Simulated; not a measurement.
# LuZn (CsCl type): bands and what follows from them

Aim: the bands of LuZn (CsCl type) near the Fermi level, with what follows from them: the Fermi surface and transport coefficients.

Computed with an electronic-structure code (DFT PBEsol, scalar-relativistic, plane waves, PAW, unless a step's input says otherwise).

6 further runs of the same task are left out: 6 set aside as unsound or not needed.

**1. The starting structure**

Symmetry: Pm-3m, No. 221, cubic system. Conventional cell: a = 3.491 Å, b = 3.491 Å, c = 3.491 Å, α = 90.00°, β = 90.00°, γ = 90.00°. Around Lu (site symmetry m-3m) lie 8 Zn at 3.02 Å. Around Zn (site symmetry m-3m) lie 8 Lu at 3.02 Å.

As a file:

```cif
data_structure
_symmetry_space_group_name_H-M 'P 1'
_symmetry_Int_Tables_number 1
_cell_length_a 3.4910
_cell_length_b 3.4910
_cell_length_c 3.4910
_cell_angle_alpha 90.000
_cell_angle_beta 90.000
_cell_angle_gamma 90.000
_cell_volume 42.54
loop_
_atom_site_label
_atom_site_type_symbol
_atom_site_fract_x
_atom_site_fract_y
_atom_site_fract_z
_atom_site_occupancy
Lu1 Lu 0.00000 0.00000 0.00000 1
Zn1 Zn 0.50000 0.50000 0.50000 1
```

The cell is the measured one, not relaxed. An earlier run on this cell at PBEsol gave -3.37 GPa at 21.272 Å³/atom (10×10×10 mesh), metallic. The cell is stretched at this level.

**2. Bands on a fine mesh, Fermi surface**

Input file input.yaml:

```yaml
crystal:
  lattice:
    - [3.4909972711, 0.0, 0.0]
    - [0.0, 3.4909972711, 0.0]
    - [0.0, 0.0, 3.4909972711]
  atoms:
    - { symbol: Lu, position: [0.0, 0.0, 0.0] }
    - { symbol: Zn, position: [0.5, 0.5, 0.5] }
basis:
  ecutwfc: 420
  ecutrho_ratio: 4
kpoints:
  mp_grid: { grid: [10, 10, 10] }
hamiltonian:
  xc: pbesol
scf:
  occupations: { method: gaussian, width: 0.05 }
output:
  forces: true
  stress: true
  eigenvalues: true
  eigenstates:
    nscf_kmesh: { grid: [18, 18, 18] }
    de_dk: true
    e_range: [-2.5, 2.5]
  write_density: true
  write_potential: true
  elf: true
  volumetric_format: npy
```

Started as:

```console
$ dft run input.yaml --threads 4 --pin off --max-ram 9216MiB --backend cpu --events-out ev --progress --plain --runs-dir out
```

The program printed (excerpt; [...] marks lines left out):

```text
Warning: RAYON_NUM_THREADS=4 ignored (pool sized by the plan → 4); use --threads N
[...]
Pseudopotentials: kind: paw
Pseudopotential: Lu, paw, valence charge 25, recommended cutoff 420 eV (normal), Lu.paw
Pseudopotential: Zn, paw, valence charge 12, recommended cutoff 420 eV (normal), Zn.paw
Functional definition: PBEsol
[...]
Crystal: 2 atoms, lattice volume = 42.545 Å³
Basis set: ecut = 420 eV, 847 PW (Γ), exchange–correlation on 48×48×48 points (8 copies of the dense FFT grid, shifted against one another)
Bands: 23, of which v1, the nominal top of the filled ones, is band 19 counted from 1 (18 counted from 0)
Symmetry: 48 space group operations
Space group: Pm-3m (ITA 221), of the structure as read, at distance tolerance 3.5e-5 Å
k-points: 56 of 1000
[...]
SCF iter   1: F=—  HF=-17893.043962 eV  |F-HF|=—  |Δ(HF+E_count)|=         —  Δρ=3.11e-3  dr2=2.27e-3  ethr=1.77e-3  ⟨swp⟩=5.4  Hψ=6163  notcnv=0
[...]
SCF iter  11: F=-17893.038738 eV  HF=-17893.038738 eV  |F-HF|=0.00e0  |Δ(HF+E_count)|=  1.82e-11  Δρ=4.24e-8  dr2=9.13e-13  ethr=1.00e-12  ⟨swp⟩=8.8  Hψ=8365  notcnv=0
[...]
NSCF: frozen V_eff on 220 k-points
SCF converged after 11 iterations
Free energy (F): -17893.038738 eV
[...]
E sigma→0 (E₀):  -17893.037711 eV
Entropy (-TS):   -0.002054 eV (-1.027 meV/atom)
Fermi energy:    13.192953 eV
[...]
--- Forces (eV/Å), atoms counted from 1 ---
  atom   1  Lu    -0.00000000     0.00000000     0.00000000
  atom   2  Zn     0.00000000    -0.00000000     0.00000000
[...]
--- Stress (GPa, compression-positive) ---
       -3.372992      -0.000000       0.000000
        0.000000      -3.372992       0.000000
        0.000000       0.000000      -3.372992
  P = ⅓ Tr σ = -3.3730 GPa (-33.730 kbar)
--- Band table (eV; the first three rows and the last of 56) ---
  k-point 0: bands = ["-43.1781", "-13.7520", "-13.7520", "-13.7520", "5.2900", "6.0289", "6.0289", "6.2578", "6.2578", "6.2578", "8.0535", "8.0535", "8.0535", "8.0613", "8.0613", "8.0613", "8.0823", "13.2915", "13.2915", "18.0398", "18.0398", "18.0398", "18.1036"]
[...]
--- Fermi surface from the table of eigenstates, both spin states counted (twice the sheets' area in a run without spin) ---
  How far the three rows differ hints at the mesh's error and does not bound it.
  reading                E - E_F (eV)   area (Å⁻²)  resistivity times mean free path along x, y, z (Ω·m²), under one mean free path over the surface
  by tetrahedra               -0.0181       27.405  1.1155e-15  1.1155e-15  1.1155e-15
  by the states' slopes  not read: the table lacks a row of a band that the level cuts (widen output.eigenstates.e_range, raise output.eigenstates.top_band)
  on every second point       -0.0182       24.894  1.2281e-15  1.2281e-15  1.2281e-15
```

Wall time 3.3 s (4 threads of Arm Neoverse V1, shared host); peak memory 0.41 GiB.

Result: volume 21.272 Å³/atom, pressure -3.37 GPa, metallic.

Bands that cross the Fermi level on the 18×18×18 mesh (edges cut at 2.5 eV from it):

| spin | band | lowest (eV) | highest (eV) |
| --- | --- | --- | --- |
| both | 18 | -2.42 | 0.10 |
| both | 19 | -1.93 | 0.89 |
| both | 20 | -0.24 | 2.45 |

Density in a lattice plane of the grid's cell (edges 3.49 and 3.49 Å, at 0.000 of the third edge), which holds Lu.

Ten even steps from ' ' (0.10 e/Å³) to '@' (47.47 e/Å³):
```
%%**==::..                              ..::==**
====--..                                  ..--==
::....                                      ....
                                                
                                                
                                                
                                                
                                                
                                                
                                                
                                                
                                                
                                                
                                                
                                                
                                                
::....                                      ....
====--..                                  ..--==
%%**==::..                              ..::==**
@@%%**--..                              ..--**%%
```
Columns run along the first of these edges and rows up along the second, over one cell in 24 and 20 even steps from the bottom left corner. Atoms in the plane (fractional): Lu at (0.00, 0.00).

ELF in the same plane.

Ten even steps from '0' (0.08) to '9' (0.86):
```
999998520000100002589999
999996410001110001469999
999875200011211000257899
887642100012321000124678
554321000123432100012345
211000011234443211000011
000000123344544332100000
000001234445554443210000
000112344555555544321100
011123444555555544432111
000112344555555544321100
000001234445554443210000
000000123344544332100000
211000011234443211000011
554321000123432100012345
887642100012321000124678
999875200011211000257899
999996410001110001469999
999998520000100002589999
999998520000000002589999
```
Columns run along the first of these edges and rows up along the second, over one cell in 24 and 20 even steps from the bottom left corner. Atoms in the plane (fractional): Lu at (0.00, 0.00).

Both are smooth fields of the valence electrons: close to the nuclei they are not physical.

Outside the cores ELF peaks at 0.49 between the atoms, 1.8 Å from Zn.

ELF in the plane through atom 1 (Lu) and two of its nearest Zn neighbours, 7.2 Å on a side, that atom in the middle and its first bond to the right.

Ten even steps from ' ' (0.00) to '@' (0.87):
```
==....--**####++....--==--::::::::::--====::..::**
--..::##@@@@@@@@++..::----::      ..::----..::##@@
--..--%%@@@@@@@@**::..--::..        ::----..--%%@@
--..::##@@@@@@%%==..::==--::..    ..::----....**@@
==::..::==**++--....::====--::::::::--====::....==
++==--..............::::----------==++++++==--::..
==------------::::..  ........::--++++++==--------
::::::::::--==--....--**##**--....--==--::::::::::
..      ..::--::..--%%@@@@@@%%--..::--::..      ..
        ..::--::..++@@@@@@@@@@++..::--::..        
..      ..::--::..--%%@@@@@@%%--..::--::..      ..
::::::::::--==--....--**##**--....--==--::::::::::
--------==++++++--::........  ..::::------------==
..::--==++++++==----------::::..............--==++
==....::====--::::::::--====::....--++**==::..::==
@@**....----::..    ..::--==::..==%%@@@@@@##::..--
@@%%--..----::        ..::--..::**@@@@@@@@%%--..--
@@##::..----::..      ::----::..++@@@@@@@@##::..--
**::..::====--::::::::::--==--....++####**--....==
```
Atoms in the plane (Å from the middle): Zn (1.0, 2.9), Zn (3.0, 0.0), Zn (-3.0, 0.0), Zn (-1.0, -2.9), Lu (-2.0, 2.9), Lu (0.0, 0.0), Lu (2.0, -2.9).

**3. States of the whole zone by energy, transport at constant relaxation time**

Edit input.yaml of step 2 so:

```diff
@@ -21,9 +21,2 @@
   eigenvalues: true
-  eigenstates:
-    nscf_kmesh: { grid: [18, 18, 18] }
-    de_dk: true
-    e_range: [-2.5, 2.5]
-  write_density: true
-  write_potential: true
-  elf: true
-  volumetric_format: npy
+  states_by_energy: { minimum_broadening: 0.025 }
```

Started as:

```console
$ dft run input.yaml --threads 4 --pin off --max-ram 9216MiB --backend cpu --events-out ev --progress --plain --runs-dir out
```

The program printed (excerpt; [...] marks lines left out):

```text
Warning: RAYON_NUM_THREADS=4 ignored (pool sized by the plan → 4); use --threads N
[...]
[... 4 set-up lines as earlier in the session ...]
[...]
Crystal: 2 atoms, lattice volume = 42.545 Å³
Basis set: ecut = 420 eV, 847 PW (Γ), exchange–correlation on 48×48×48 points (8 copies of the dense FFT grid, shifted against one another)
Bands: 23, of which v1, the nominal top of the filled ones, is band 19 counted from 1 (18 counted from 0)
[... 2 set-up lines as earlier in the session ...]
k-points: 56 of 1000
[...]
SCF iter   1: F=—  HF=-17893.043962 eV  |F-HF|=—  |Δ(HF+E_count)|=         —  Δρ=3.11e-3  dr2=2.27e-3  ethr=1.77e-3  ⟨swp⟩=5.4  Hψ=6163  notcnv=0
[...]
SCF iter   8: F=-17893.038738 eV  HF=-17893.038738 eV  |F-HF|=2.25e-8  |Δ(HF+E_count)|=   1.12e-7  Δρ=9.69e-6  dr2=1.93e-8  ethr=2.70e-10  ⟨swp⟩=8.2  Hψ=7387  notcnv=0
[...]
NSCF: frozen V_eff on 8 k-points
SCF converged after 8 iterations
Free energy (F): -17893.038738 eV
[...]
E sigma→0 (E₀):  -17893.037711 eV
Entropy (-TS):   -0.002054 eV (-1.027 meV/atom)
Fermi energy:    13.192947 eV
[...]
--- Forces (eV/Å), atoms counted from 1 ---
  atom   1  Lu    -0.00000000     0.00000000    -0.00000000
  atom   2  Zn     0.00000000    -0.00000000     0.00000000
[...]
--- Stress (GPa, compression-positive) ---
       -3.372885      -0.000000       0.000000
       -0.000000      -3.372885       0.000000
       -0.000000       0.000000      -3.372885
  P = ⅓ Tr σ = -3.3729 GPa (-33.729 kbar)
--- Band table (eV; the first three rows and the last of 56) ---
  k-point 0: bands = ["-43.1781", "-13.7520", "-13.7520", "-13.7520", "5.2900", "6.0287", "6.0287", "6.2576", "6.2576", "6.2576", "8.0535", "8.0535", "8.0535", "8.0612", "8.0612", "8.0612", "8.0822", "13.2915", "13.2915", "18.0398", "18.0398", "18.0398", "18.1036"]
[...]
```

It took 31 s on 4 threads of Arm Neoverse V1, shared host; peak memory 0.71 GiB.

Read off: volume 21.272 Å³/atom, pressure -3.37 GPa, a metal on this mesh.

A script then sums the file of states by energy over Fermi windows, for rigid-band transport at a constant relaxation time τ. Negative carriers are holes, and the chemical potential counts from the run's Fermi level:

| T (K) | electrons added (10¹⁹ cm⁻³) | chemical potential (eV) | σ/τ xx (10²⁰/Ω m s) | Seebeck xx (μV/K) | Lorenz xx (10⁻⁸ V²/K²) |
| --- | --- | --- | --- | --- | --- |
| 300 | 0 | -0.014 | 4.81 | 6 | 2.38 |
| 300 | 1 | -0.014 | 4.81 | 7 | 2.38 |
| 300 | -1 | -0.014 | 4.81 | 6 | 2.38 |
| 300 | 10 | -0.011 | 4.8 | 7 | 2.38 |
| 300 | -10 | -0.016 | 4.83 | 6 | 2.37 |
| 300 | 100 | 0.012 | 4.68 | 8 | 2.40 |
| 300 | -100 | -0.041 | 4.92 | 4 | 2.36 |
| 600 | 0 | -0.017 | 4.73 | 10 | 2.30 |
| 600 | 1 | -0.017 | 4.73 | 10 | 2.30 |
| 600 | -1 | -0.017 | 4.73 | 10 | 2.30 |
| 600 | 10 | -0.014 | 4.72 | 10 | 2.30 |
| 600 | -10 | -0.020 | 4.74 | 10 | 2.29 |
| 600 | 100 | 0.009 | 4.64 | 12 | 2.31 |
| 600 | -100 | -0.043 | 4.81 | 8 | 2.29 |
| 900 | 0 | -0.021 | 4.65 | 14 | 2.23 |
| 900 | 1 | -0.020 | 4.65 | 14 | 2.23 |
| 900 | -1 | -0.021 | 4.65 | 14 | 2.23 |
| 900 | 10 | -0.018 | 4.64 | 14 | 2.23 |
| 900 | -10 | -0.023 | 4.65 | 14 | 2.23 |
| 900 | 100 | 0.005 | 4.56 | 16 | 2.24 |
| 900 | -100 | -0.047 | 4.72 | 12 | 2.23 |

**4. Outcome**

```
                               quantity                                                 value
       Fermi-surface area, spins summed                                             27.41 Å⁻²
resistivity × mean free path, xx and zz                               1.12, 1.12 × 10⁻¹⁵ Ω m²
                  largest S²σ/τ along x  at 900 K with 100 × 10¹⁹ cm⁻³ electrons, S = 16 μV/K
```

On the fine mesh the Fermi surface has sheets from 3 bands. Among the cases computed, S²σ/τ along x is largest at 900 K for electron doping of 100 × 10¹⁹ cm⁻³. That is the edge of the range tried, not a located peak. Spin–orbit coupling is left out, though the cell holds Lu; it splits the 4f levels.
